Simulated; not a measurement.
# Cs3Rh: one candidate structure, part 3 of 4

Aim: relax Cs3Rh from this start, A15 type (Pm-3n, No. 223), and see where it ends.

DFT PBE, scalar-relativistic, plane waves, PAW.

### Step 4. Second relaxation (candidate A)

Input file input.yaml:

```yaml
crystal:
  lattice:
    - [7.0519914496, 0.0, 0.0]
    - [0.0, 7.0519914496, 0.0]
    - [0.0, 0.0, 7.0519914496]
  atoms:
    - { symbol: Cs, position: [0.0, 0.5, 0.25] }
    - { symbol: Cs, position: [0.0, 0.5, 0.75] }
    - { symbol: Cs, position: [0.25, 0.0, 0.5] }
    - { symbol: Cs, position: [0.75, 0.0, 0.5] }
    - { symbol: Cs, position: [0.5, 0.75, 0.0] }
    - { symbol: Cs, position: [0.5, 0.25, 0.0] }
    - { symbol: Rh, position: [0.0, 0.0, 0.0] }
    - { symbol: Rh, position: [0.5, 0.5, 0.5] }
basis:
  ecutwfc: 420
kpoints:
  mp_grid: { grid: [6, 6, 6] }
hamiltonian:
  xc: pbe
scf:
  occupations: { method: gaussian, width: 0.01 }
output:
  forces: true
  stress: true
  eigenvalues: true
relax:
  adjacent_minimum: "off"
  f_tol: 0.01
  max_steps: 80
  cell: { stress_tol: 0.05 }
```

Launch:

```sh
$ dft run input.yaml --threads 1 --pin off --max-ram 2560MiB --backend cpu --events-out ev --progress --plain --runs-dir out
```

Output:

```text
Warning: RAYON_NUM_THREADS=1 ignored (pool sized by the plan → 1); use --threads N
Engine: dft, aarch64-unknown-linux-gnu
Pseudopotentials: kind: paw
Pseudopotential: Cs, paw, valence charge 9, recommended cutoff 420 eV (normal), Cs.paw
Pseudopotential: Rh, paw, valence charge 17, recommended cutoff 420 eV (normal), Rh.paw
Functional definition: PBE
  parameter kappa = 0.804
  parameter beta = 0.06672455060314922
  exchange = pbe_x(kappa = kappa, mu = beta*pi^2/3)
  correlation = pbe_c(beta = beta)
Crystal: 8 atoms, lattice volume = 350.700 Å³
Basis set: ecut = 420 eV, 6859 PW (Γ), exchange–correlation on 96×96×96 points (8 copies of the dense FFT grid, shifted against one another)
Bands: 53, of which v1, the nominal top of the filled ones, is band 44 counted from 1 (43 counted from 0)
Symmetry: 48 space group operations
Space group: Pm-3n (ITA 223), of the structure as read, at distance tolerance 7.1e-5 Å
k-points: 20 of 216
Non-local potential: Cs, projectors of the file, l = 0: 3, l = 1: 2, l = 2: 2, l = 3: 2
Non-local potential: Rh, projectors of the file, l = 0: 3, l = 1: 2, l = 2: 2, l = 3: 1
PAW form: soft (Blöchl's): semilocal exchange-correlation on the pseudo side does not see the compensation charge
PAW one-centre angular grid: Cs, 194 points (default); XC on 64 Gauss nodes
PAW one-centre angular grid: Rh, 590 points (default); XC on 64 Gauss nodes
Initial density: superposition of atomic densities (neutral atoms: chi_scale 0, normalization atom), corrected by the library's trained network
Initial wavefunctions: pseudopotential atomic-orbital guess
Functional: x = pbe(κ = 0.804, μ = 0.2195149727645171), c = pbe(β = 0.06672455060314922)
SCF iter   1: F=—  HF=-46825.177673 eV  |F-HF|=—  |Δ(HF+E_count)|=         —  Δρ=6.77e-3  dr2=4.39e-1  ethr=1.77e-3  ⟨swp⟩=11.0  Hψ=5198  notcnv=0
preconditioner: auto → Resta (q_TF=auto, 2.167 Å⁻¹)  ε∞=5.0  [insulator: Δε(μ)=0.204 eV  Ē_g=7.709 eV  σ=0.010 eV  W_gap=1.00  n_scr=56 (ndim 8)  ℏωp=15.4 eV  f_vac=0.000  D(μ)=0.00/eV (n_scr^D=0)  ε∞_Penn≈5.0]
SCF iter   2: F=—  HF=-46825.168801 eV  |F-HF|=—  |Δ(HF+E_count)|=   8.87e-3  Δρ=1.40e-3  dr2=9.29e-3  ethr=4.99e-4  ⟨swp⟩=1.3  Hψ=1231  notcnv=0  defer=8
SCF iter   3: F=—  HF=-46825.171167 eV  |F-HF|=—  |Δ(HF+E_count)|=   2.37e-3  Δρ=7.56e-4  dr2=1.73e-3  ethr=1.06e-5  ⟨swp⟩=3.2  Hψ=1468  notcnv=0  defer=57
SCF iter   4: F=—  HF=-46825.171479 eV  |F-HF|=—  |Δ(HF+E_count)|=   3.12e-4  Δρ=4.98e-4  dr2=2.11e-3  ethr=1.96e-6  ⟨swp⟩=2.0  Hψ=1962  notcnv=0  defer=57
SCF iter   5: F=—  HF=-46825.171394 eV  |F-HF|=—  |Δ(HF+E_count)|=   8.51e-5  Δρ=6.02e-5  dr2=2.65e-5  ethr=1.96e-6  ⟨swp⟩=2.0  Hψ=1186  notcnv=0  defer=57
SCF iter   6: F=—  HF=-46825.171585 eV  |F-HF|=—  |Δ(HF+E_count)|=   1.91e-4  Δρ=3.30e-5  dr2=7.77e-6  ethr=3.01e-8  ⟨swp⟩=2.1  Hψ=1609  notcnv=0  defer=57
SCF iter   7: F=—  HF=-46825.171585 eV  |F-HF|=—  |Δ(HF+E_count)|=   5.78e-7  Δρ=2.18e-5  dr2=3.47e-6  ethr=8.83e-9  ⟨swp⟩=1.0  Hψ=1006  notcnv=0  defer=57
SCF iter   8: F=-46825.171585 eV  HF=-46825.171585 eV  |F-HF|=3.80e-8  |Δ(HF+E_count)|=   1.45e-7  Δρ=2.15e-6  dr2=4.46e-8  ethr=1.14e-10  ⟨swp⟩=12.4  Hψ=4979  notcnv=0
SCF 1 converged in 8 iterations: F = -46825.171585 eV  dr2 = 4.46e-8
relax step   1: F+E_penalty+E_count = -46825.17158517 eV  Δ(F+E_penalty+E_count) = +0.000e0 eV  max|allowed force component| = 1.394e-17 eV/Å  Δτ_max = 0.0000 Å  P = +0.025 GPa  Ω = 350.700 Å³  (8 SCF iters, dr2 threshold 1.00e-7 eV, accepted)
Initial density: handed on by an earlier stage of this run
Initial wavefunctions: pseudopotential atomic-orbital guess (no wavefunctions were taken with the density)
iter 1 solved again at ethr=2.03e-5 eV; its pass at ethr=3.10e-3 eV (dr2=1.78e-2 eV) is discarded
SCF iter   1: F=—  HF=-46825.171415 eV  |F-HF|=—  |Δ(HF+E_count)|=         —  Δρ=3.86e-6  dr2=7.89e-8  ethr=2.03e-5  ⟨swp⟩=3.5  Hψ=7439  notcnv=0
eigensolver tolerance schedule: the retry pair's looser diagonalisation over-reported the residual by 226084.56 of it (diagonalisation noise at an unbounded share of the residual, at the tolerance the schedule requests for it); recorded, not acted on — ethr = c·dr2/N_el stays at c = 1.0e-1
preconditioner: auto → Resta (q_TF=auto, 2.167 Å⁻¹)  ε∞=5.0  [insulator: Δε(μ)=0.087 eV  Ē_g=7.694 eV  σ=0.010 eV  W_gap=1.00  n_scr=56 (ndim 8)  ℏωp=15.4 eV  f_vac=0.000  D(μ)=0.00/eV (n_scr^D=0)  ε∞_Penn≈5.0]
SCF iter   2: F=—  HF=-46825.171585 eV  |F-HF|=—  |Δ(HF+E_count)|=   1.71e-4  Δρ=1.45e-6  dr2=5.54e-9  ethr=8.96e-11  ⟨swp⟩=4.8  Hψ=3352  notcnv=0
SCF iter   3: F=—  HF=-46825.171585 eV  |F-HF|=—  |Δ(HF+E_count)|=   1.71e-9  Δρ=8.85e-7  dr2=2.43e-9  ethr=6.29e-12  ⟨swp⟩=1.9  Hψ=1410  notcnv=0
iter 4 did not close the SCF: its close was put off for the readings that it lacked (scf_convergence_deferred on its scf_iter line)
SCF iter   4: F=-46825.171585 eV  HF=-46825.171585 eV  |F-HF|=0.00e0  |Δ(HF+E_count)|=   1.27e-9  Δρ=1.29e-7  dr2=5.05e-11  ethr=2.76e-12  ⟨swp⟩=2.0  Hψ=1680  notcnv=0
iter 5 did not close the SCF: its close was put off for the readings that it lacked (scf_convergence_deferred on its scf_iter line)
SCF iter   5: F=-46825.171585 eV  HF=-46825.171585 eV  |F-HF|=1.46e-11  |Δ(HF+E_count)|=  7.28e-12  Δρ=4.62e-8  dr2=4.41e-12  ethr=1.00e-12  ⟨swp⟩=1.0  Hψ=1060  notcnv=0
iter 6 did not close the SCF: its close was put off for the readings that it lacked (scf_convergence_deferred on its scf_iter line)
SCF iter   6: F=-46825.171585 eV  HF=-46825.171585 eV  |F-HF|=1.46e-11  |Δ(HF+E_count)|=  1.46e-11  Δρ=1.25e-8  dr2=4.51e-13  ethr=1.00e-12  ⟨swp⟩=1.0  Hψ=1060  notcnv=0
iter 7 did not close the SCF: its close was put off for the readings that it lacked (scf_convergence_deferred on its scf_iter line)
SCF iter   7: F=-46825.171585 eV  HF=-46825.171585 eV  |F-HF|=7.28e-12  |Δ(HF+E_count)|=  7.28e-12  Δρ=6.54e-9  dr2=1.76e-13  ethr=1.00e-12  ⟨swp⟩=1.0  Hψ=1060  notcnv=0
SCF iter   8: F=-46825.171585 eV  HF=-46825.171585 eV  |F-HF|=7.28e-12  |Δ(HF+E_count)|=  7.28e-12  Δρ=1.97e-9  dr2=2.97e-14  ethr=1.00e-12  ⟨swp⟩=2.7  Hψ=2474  notcnv=0
SCF 2 converged in 8 iterations: F = -46825.171585 eV  dr2 = 2.97e-14
relax step   2: F+E_penalty+E_count = -46825.17158521 eV  Δ(F+E_penalty+E_count) = -3.556e-8 eV  max|allowed force component| = 3.759e-18 eV/Å  Δτ_max = 0.0000 Å  P = +0.025 GPa  Ω = 350.700 Å³  stress off target by 2.47e-2 GPa  SCF on the basis re-selected at this cell (its energy is not comparable with the rows above)  (8 SCF iters)
basis re-selected at this cell: Δ(F+E_penalty+E_count) = -3.556e-8 eV, ΔP = -0.000 GPa vs the last step (what re-selecting the basis moved, of the pressure what is left beyond the Pulay correction that the steps carried, after the strain that the cell walked since its last selection, with what the two solves' SCF thresholds leave and, on support functions, any second-order correction that the steps lacked; it is no measure of the basis error at this ecutwfc). This SCF's stress stands 2.47e-2 GPa from its target on what of the cell is left free (relax.cell.stress_tol is 5.00e-2 GPa) and its largest allowed force component is 3.76e-18 eV/Å (relax.f_tol is 1.00e-2 eV/Å): within both
SCF converged after 8 iterations
Free energy (F): -46825.171585 eV
Harris-Foulkes:  -46825.171585 eV  (|F-HF|=7.28e-12)
Internal energy: -46825.171585 eV  (E = F + TS)
E sigma→0 (E₀):  -46825.171585 eV
Fermi energy:    7.319514 eV
--- Per-component energies (eV) ---
  E_band       = -840.066486
  E_kinetic    = 2008.230266
  E_local      = -7610.981253  (includes V_loc(G=0)·N_el)
  E_nonlocal   = 903.988213
  E_hartree    = 2923.323110
  E_xc         = -1486.608594
  E_vxc        = -1311.725726  (∫ρ·V_xc dr)
  E_paw        = -37580.099277  (= ΣΔE_a)
  E_vpaw       = -676.225979  (= ΣTr[D̂ρ^β])
  E_aug_tail   = 0.001786  (compensation charges beyond the density's cutoff)
  E_ewald      = -5983.025837
  E_smearing   = -0.000000  (= −TS)
  E_closure    = -0.000000  (closes the sum)
  Σ components = -46825.171585   (vs F -46825.171585, Δ=0.00e0)
--- Forces (eV/Å), atoms counted from 1 ---
  atom   1  Cs     0.00000000     0.00000000    -0.00000000
  atom   2  Cs     0.00000000     0.00000000     0.00000000
  atom   3  Cs    -0.00000000     0.00000000    -0.00000000
  atom   4  Cs    -0.00000000    -0.00000000     0.00000000
  atom   5  Cs    -0.00000000     0.00000000     0.00000000
  atom   6  Cs     0.00000000    -0.00000000     0.00000000
  atom   7  Rh     0.00000000     0.00000000    -0.00000000
  atom   8  Rh     0.00000000    -0.00000000    -0.00000000
  max |Σ_I F_I| component: 6.94e-18 eV/Å
--- Stress (GPa, compression-positive) ---
        0.024687      -0.000000      -0.000000
        0.000000       0.024687       0.000000
        0.000000       0.000000       0.024687
  P = ⅓ Tr σ = 0.0247 GPa (0.247 kbar)
--- Band table (eV; the first three rows and the last of 20) ---
  k-point 0: bands = ["-68.7774", "-68.7774", "-36.7183", "-36.7183", "-36.7183", "-36.7183", "-36.7183", "-36.7183", "-16.1582", "-16.0356", "-16.0356", "-15.7451", "-15.7451", "-15.7451", "-4.1709", "-4.1709", "-3.9183", "-3.2593", "-3.2593", "-3.2593", "-2.6365", "-2.6365", "-2.6365", "-2.5438", "-2.5438", "-2.5438", "-2.4106", "-2.4106", "-2.4106", "-1.7293", "-1.7293", "-1.7293", "5.3192", "6.5190", "6.9674", "6.9674", "7.1756", "7.1756", "7.1756", "7.2320", "7.2320", "7.2760", "7.2760", "7.2760", "7.9697", "7.9697", "7.9697", "8.6526", "8.6526", "8.6526", "9.0974", "9.1050", "9.1050"]
  k-point 1: bands = ["-68.7774", "-68.7774", "-36.7183", "-36.7183", "-36.7183", "-36.7183", "-36.7183", "-36.7183", "-16.1465", "-16.0420", "-16.0211", "-15.7679", "-15.7451", "-15.7451", "-4.1651", "-4.1118", "-3.8693", "-3.2568", "-3.2568", "-3.2040", "-2.6799", "-2.6799", "-2.6220", "-2.5917", "-2.4854", "-2.4854", "-2.4275", "-2.4275", "-2.4264", "-1.9297", "-1.7303", "-1.7303", "5.4667", "6.4439", "6.9492", "7.0245", "7.1337", "7.1337", "7.1774", "7.1968", "7.2143", "7.2597", "7.2597", "7.2613", "8.0798", "8.0798", "8.2360", "8.2911", "8.7386", "8.7386", "8.9397", "9.2921", "9.4310"]
  k-point 2: bands = ["-68.7774", "-68.7774", "-36.7183", "-36.7183", "-36.7183", "-36.7183", "-36.7183", "-36.7183", "-16.1184", "-16.0602", "-15.9765", "-15.8285", "-15.7451", "-15.7451", "-4.1481", "-4.0928", "-3.5658", "-3.2528", "-3.2528", "-3.0646", "-2.7207", "-2.7155", "-2.7155", "-2.5819", "-2.4691", "-2.4691", "-2.4690", "-2.4300", "-2.4106", "-2.4106", "-1.7323", "-1.7323", "5.8364", "6.3407", "6.9162", "7.0474", "7.0474", "7.0593", "7.1406", "7.1847", "7.2033", "7.2299", "7.2497", "7.2497", "7.8454", "8.3356", "8.3356", "8.3375", "8.8157", "8.8157", "9.1265", "9.4156", "9.4743"]
  k-point 19: bands = ["-68.7774", "-68.7774", "-36.7183", "-36.7183", "-36.7183", "-36.7183", "-36.7183", "-36.7183", "-15.9168", "-15.9168", "-15.9168", "-15.9168", "-15.9168", "-15.9168", "-3.1588", "-3.1588", "-3.1476", "-3.1476", "-3.1476", "-3.1476", "-3.1476", "-3.1476", "-2.6191", "-2.6191", "-2.6191", "-2.6191", "-2.6191", "-2.6191", "-2.4947", "-2.4947", "-2.4947", "-2.4947", "6.9893", "6.9893", "7.0173", "7.0173", "7.0173", "7.0173", "7.0173", "7.0173", "7.1272", "7.1272", "7.1272", "7.1272", "8.6036", "8.6036", "8.6036", "8.6036", "8.6036", "8.6036", "9.5324", "9.5324", "9.5324"]
--- Relaxed structure (1 steps of the walk, 1 accepted, 1 SCFs on fresh bases) ---
  F+E_penalty+E_count = -46825.17158521 eV   max|allowed force component| = 3.759e-18 eV/Å   (the final SCF, on the basis selected at the relaxed cell)
  cell:  # Å, volume = 350.6996 Å³
    - [7.0519914496, 0.0, 0.0]
    - [0.0, 7.0519914496, 0.0]
    - [0.0, 0.0, 7.0519914496]
  atoms:
    - { symbol: Cs, position: [0.0, 0.49999999999999994, 0.24999999999999997] }
    - { symbol: Cs, position: [0.0, 0.49999999999999994, 0.7499999999999999] }
    - { symbol: Cs, position: [0.24999999999999997, 0.0, 0.49999999999999994] }
    - { symbol: Cs, position: [0.7499999999999999, 0.0, 0.49999999999999994] }
    - { symbol: Cs, position: [0.49999999999999994, 0.7499999999999999, 0.0] }
    - { symbol: Cs, position: [0.49999999999999994, 0.24999999999999997, 0.0] }
    - { symbol: Rh, position: [0.0, 0.0, 0.0] }
    - { symbol: Rh, position: [0.49999999999999994, 0.49999999999999994, 0.49999999999999994] }
```

Wall time 55 s (1 thread of Arm Neoverse V2, shared host); peak memory 0.66 GiB.

Step by step:

```
step  energy from step 1 (eV/cell)  largest force component (eV/Å)  pressure (GPa)  volume (Å³)
   1                        0.0000                          0.0000            0.02       350.70
   2                        0.0000                          0.0000            0.02       350.70
```

Step 1 is the start. Step 2 repeats the geometry before it on a plane-wave basis chosen anew for that cell, so its energy need not be comparable with the rows above.

|  | before | after | change |
| --- | --- | --- | --- |
| a (Å) | 7.052 | 7.052 | 0.0 % |
| b (Å) | 7.052 | 7.052 | 0.0 % |
| c (Å) | 7.052 | 7.052 | 0.0 % |
| volume (Å³/atom) | 43.84 | 43.84 | 0.0 % |
| shortest distance (Å) | 3.526 | 3.526 | 0.0 % |
| space group (0.01 Å) | Pm-3n | Pm-3n | same |

Forces and stress were held to the start's 48 operations: a distortion of lower symmetry was not tested.

### Step 5. Stability test: the unmoved cell on a coarse mesh (candidate A)

Edit input.yaml of step 4 so:

```diff
@@ -17,3 +17,3 @@
 kpoints:
-  mp_grid: { grid: [6, 6, 6] }
+  mp_grid: { grid: [4, 4, 4] }
 hamiltonian:
@@ -21,3 +21,3 @@
 scf:
-  occupations: { method: gaussian, width: 0.01 }
+  occupations: { method: gaussian, width: 0.1 }
 output:
@@ -26,6 +26 @@
   eigenvalues: true
-relax:
-  adjacent_minimum: "off"
-  f_tol: 0.01
-  max_steps: 80
-  cell: { stress_tol: 0.05 }
```

Launch:

```sh
$ dft run input.yaml --threads 1 --pin off --max-ram 2560MiB --backend cpu --events-out ev --progress --plain --runs-dir out
```

Output, shortened:

```text
Warning: RAYON_NUM_THREADS=1 ignored (pool sized by the plan → 1); use --threads N
[...]
[... 4 set-up lines as earlier in the session ...]
[...]
Crystal: 8 atoms, lattice volume = 350.700 Å³
[...]
  atom   5  Cs    -0.00000000     0.00000000     0.00000000
  atom   6  Cs     0.00000000     0.00000000     0.00000000
  atom   7  Rh     0.00000000    -0.00000000    -0.00000000
  atom   8  Rh     0.00000000    -0.00000000    -0.00000000
[...]
--- Stress (GPa, compression-positive) ---
        0.051328       0.000000       0.000000
        0.000000       0.051328      -0.000000
        0.000000      -0.000000       0.051328
  P = ⅓ Tr σ = 0.0513 GPa (0.513 kbar)
--- Band table (eV; the first three rows and the last of 10) ---
[...]
```

Wall time 12 s (1 thread of Arm Neoverse V2, shared host); peak memory 0.57 GiB.

(Continued in part 4 of 4.)
